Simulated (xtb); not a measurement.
# C3H6BO− (SMILES CC#C[BH2-]O) at GFN0-xTB

What is the vertical singlet–triplet gap of C3H6BO− at GFN0-xTB? 

Program for the calculation: xtb 6.7.1.

3 further runs of the same task are left out: 3 set aside as unsound or not needed.

**1. The structure to begin with**

C3H6BO− has 11 atoms, charge -1, and is taken as a singlet. As SMILES, `CC#C[BH2-]O`. The coordinates come from a GFN2-xTB relaxation. This is one conformer, not always the lowest.

Bond lengths: C1–C2 1.464 Å, C2–C3 1.206 Å, C3–B4 1.591 Å, B4–O5 1.514 Å, C1–H6 1.096 Å, C1–H7 1.096 Å, C1–H8 1.096 Å, B4–H9 1.243 Å, B4–H10 1.218 Å, O5–H11 0.957 Å. Some angles: C1–C2–C3 179.2°, C2–C3–B4 177.7°, C3–B4–O5 110.5°, C2–C1–H6 110.7°, C2–C1–H7 110.9°, C2–C1–H8 110.9°, C3–B4–H9 107.6°, C3–B4–H10 110.1°, O5–B4–H9 110.6°, O5–B4–H10 107.6°.

**2. Energy and gradient at GFN0-xTB**

geom.xyz reads:

```xyz
11

C     -0.77981    -1.77010     1.32223
C     -0.24395    -0.60843     0.60953
C      0.19899     0.35590     0.03714
B      0.75130     1.61169    -0.76939
O      0.97027     1.25267    -2.22345
H     -0.81050    -1.58295     2.40134
H     -0.15837    -2.65548     1.14828
H     -1.79835    -1.99860     0.98827
H     -0.08790     2.52278    -0.66542
H      1.82304     1.96561    -0.31116
H      0.13528     0.90690    -2.53737
```

Run with:

```sh
$ xtb --grad --chrg -1 --uhf 0 --json --gfn 0 -- geom.xyz | tee out.txt
```

The program printed:

```text
* xtb version 6.7.1
[...]
          :  # basis functions                  32          :
[...]
          :  # electrons                        28          :
[...]
 Zeroth order Hamiltonian       ...        0 min,  0.000 sec ( 12.190%)
[...]
         ::                     SUMMARY                     ::
         :::::::::::::::::::::::::::::::::::::::::::::::::::::
         :: total energy             -15.709406074823 Eh    ::
         :: gradient norm              0.042997400031 Eh/a0 ::
         :: HOMO-LUMO gap              5.403759704579 eV    ::
         ::.................................................::
         :: H0 energy                -14.737151624828 Eh    ::
         :: repulsion energy           0.232542896269 Eh    ::
         :: electrostat energy        -1.177198401132 Eh    ::
         :: -> Gsolv                   0.000000000000 Eh    ::
         ::    -> Gsasa                0.000000000000 Eh    ::
         ::    -> Gshift               0.000000000000 Eh    ::
         :: dispersion energy         -0.002616591034 Eh    ::
         :: short-range corr.         -0.024982354097 Eh    ::
         :: add. restraining           0.000000000000 Eh    ::
         :: total charge              -1.000000000000 e     ::
         :::::::::::::::::::::::::::::::::::::::::::::::::::::
[...]
        14        2.0000           -0.4201241             -11.4322 (HOMO)
        15                         -0.2215396              -6.0284 (LUMO)
[...]
     #   Z          covCN         q      C6AA      α(0)
     1   6 C        3.750    -0.217    27.816     7.612
     2   6 C        1.960    -0.194    37.319     9.854
     3   6 C        1.878    -0.144    35.780     9.650
     4   5 B        3.483    -0.072    38.375    10.065
     5   8 O        1.577    -0.633    25.820     6.870
     6   1 H        0.924    -0.003     3.115     2.760
     7   1 H        0.924     0.002     3.020     2.718
     8   1 H        0.924    -0.001     3.075     2.742
     9   1 H        0.898    -0.001     3.084     2.748
    10   1 H        0.916     0.023     2.685     2.563
    11   1 H        0.806     0.239     0.938     1.521
[...]
     #   Z sym  total        # sym  WBO       # sym  WBO       # sym  WBO
 ---------------------------------------------------------------------------
     1   6 C    3.977 --     2 C    1.033     7 H    0.964     8 H    0.964
                             6 H    0.963
     2   6 C    3.942 --     3 C    2.834     1 C    1.033
     3   6 C    3.756 --     2 C    2.834     4 B    0.806
     4   5 B    3.309 --    10 H    0.851     9 H    0.837     3 C    0.806
                             5 O    0.774
     5   8 O    1.809 --    11 H    0.986     4 B    0.774
     6   1 H    0.985 --     1 C    0.963
     7   1 H    0.986 --     1 C    0.964
     8   1 H    0.986 --     1 C    0.964
     9   1 H    0.867 --     4 B    0.837
    10   1 H    0.878 --     4 B    0.851
    11   1 H    0.992 --     5 O    0.986
[...]
          | TOTAL ENERGY              -15.709406074823 Eh   |
          | GRADIENT NORM               0.042997400031 Eh/α |
          | HOMO-LUMO GAP               5.403759704579 eV   |
           -------------------------------------------------
[...]
```

Standard error:

```text
normal termination of xtb
```

Run time: 0.038 s. Hardware: 1 thread of Intel Xeon Platinum 8488C (Sapphire Rapids), shared host.

**3. The triplet at the same level**

input.xyz reads:

```xyz
11

C     -0.77981    -1.77010     1.32223
C     -0.24395    -0.60843     0.60953
C      0.19899     0.35590     0.03714
B      0.75130     1.61169    -0.76939
O      0.97027     1.25267    -2.22345
H     -0.81050    -1.58295     2.40134
H     -0.15837    -2.65548     1.14828
H     -1.79835    -1.99860     0.98827
H     -0.08790     2.52278    -0.66542
H      1.82304     1.96561    -0.31116
H      0.13528     0.90690    -2.53737
```

Run with:

```sh
$ xtb input.xyz --grad --gfn 0 -c -1 -u 2 > out.txt 2> xtb.err
```

The program printed:

```text
* xtb version 6.7.1
[...]
          :  # basis functions                  32          :
[...]
          :  # electrons                        28          :
[...]
 Zeroth order Hamiltonian       ...        0 min,  0.000 sec ( 11.388%)
[...]
         ::                     SUMMARY                     ::
         :::::::::::::::::::::::::::::::::::::::::::::::::::::
         :: total energy             -15.510825715793 Eh    ::
         :: gradient norm              0.262262500008 Eh/a0 ::
         :: HOMO-LUMO gap              0.317965980710 eV    ::
         ::.................................................::
         :: H0 energy                -14.538571265798 Eh    ::
         :: repulsion energy           0.232542896269 Eh    ::
         :: electrostat energy        -1.177198401132 Eh    ::
         :: -> Gsolv                   0.000000000000 Eh    ::
         ::    -> Gsasa                0.000000000000 Eh    ::
         ::    -> Gshift               0.000000000000 Eh    ::
         :: dispersion energy         -0.002616591034 Eh    ::
         :: short-range corr.         -0.024982354097 Eh    ::
         :: add. restraining           0.000000000000 Eh    ::
         :: total charge              -1.000000000000 e     ::
         :::::::::::::::::::::::::::::::::::::::::::::::::::::
[...]
        15        0.9979           -0.2215396              -6.0284 (HOMO)
        16        0.0021           -0.2098545              -5.7104 (LUMO)
[...]
     #   Z          covCN         q      C6AA      α(0)
     1   6 C        3.750    -0.217    27.816     7.612
     2   6 C        1.960    -0.194    37.319     9.854
     3   6 C        1.878    -0.144    35.780     9.650
     4   5 B        3.483    -0.072    38.375    10.065
     5   8 O        1.577    -0.633    25.820     6.870
     6   1 H        0.924    -0.003     3.115     2.760
     7   1 H        0.924     0.002     3.020     2.718
     8   1 H        0.924    -0.001     3.075     2.742
     9   1 H        0.898    -0.001     3.084     2.748
    10   1 H        0.916     0.023     2.685     2.563
    11   1 H        0.806     0.239     0.938     1.521
[...]
     #   Z sym  total        # sym  WBO       # sym  WBO       # sym  WBO
 ---------------------------------------------------------------------------
     1   6 C    3.976 --     2 C    1.030     7 H    0.964     6 H    0.964
                             8 H    0.961
     2   6 C    3.613 --     3 C    2.361     1 C    1.030
     3   6 C    3.503 --     2 C    2.361     4 B    0.849     5 O    0.102
     4   5 B    3.330 --     3 C    0.849    10 H    0.841     5 O    0.795
                             9 H    0.770
     5   8 O    2.064 --    11 H    0.973     4 B    0.795     9 H    0.109
                             3 C    0.102
     6   1 H    1.004 --     1 C    0.964
     7   1 H    0.993 --     1 C    0.964
     8   1 H    0.989 --     1 C    0.961
     9   1 H    0.910 --     4 B    0.770     5 O    0.109
    10   1 H    0.892 --     4 B    0.841
[...]
          | TOTAL ENERGY              -15.510825715793 Eh   |
          | GRADIENT NORM               0.262262500008 Eh/α |
          | HOMO-LUMO GAP               0.317965980710 eV   |
           -------------------------------------------------
[...]
```

Standard error:

```text
normal termination of xtb
```

It took 0.034 s on 1 thread of Intel Xeon Platinum 8488C (Sapphire Rapids), shared host.

**4. Results**

Level: GFN0-xTB.

| quantity | value |
| --- | --- |
| singlet: total energy | -15.70941 Eh |
| singlet: HOMO energy | -11.43 eV |
| singlet: LUMO energy | -6.03 eV |
| singlet: HOMO–LUMO gap | 5.40 eV |
| singlet: dispersion energy | -6.87 kJ/mol |
| singlet: largest force on an atom | 1.379 eV/Å |
| singlet: mean polarisability (D4 model) | 59.1 bohr³ |
| triplet: total energy | -15.51083 Eh |
| triplet: HOMO energy (partly filled) | -6.03 eV |
| triplet: LUMO energy | -5.71 eV |
| triplet: dispersion energy | -6.87 kJ/mol |
| triplet: largest force on an atom | 10.383 eV/Å |
| triplet: mean polarisability (D4 model) | 59.1 bohr³ |
| vertical energy of the triplet above the singlet | 5.404 eV |

In words: The method runs without spin polarisation, so open shells lack the exchange term that lowers high spin: such gaps come out too high and can have the wrong sign. The largest force (singlet) is 1.38 eV/Å: the shape isn't a stationary point for this species at this level. At this shape the triplet lies 5.40 eV (521 kJ/mol) above the singlet. For an anion a state so high probably lies above electron detachment.
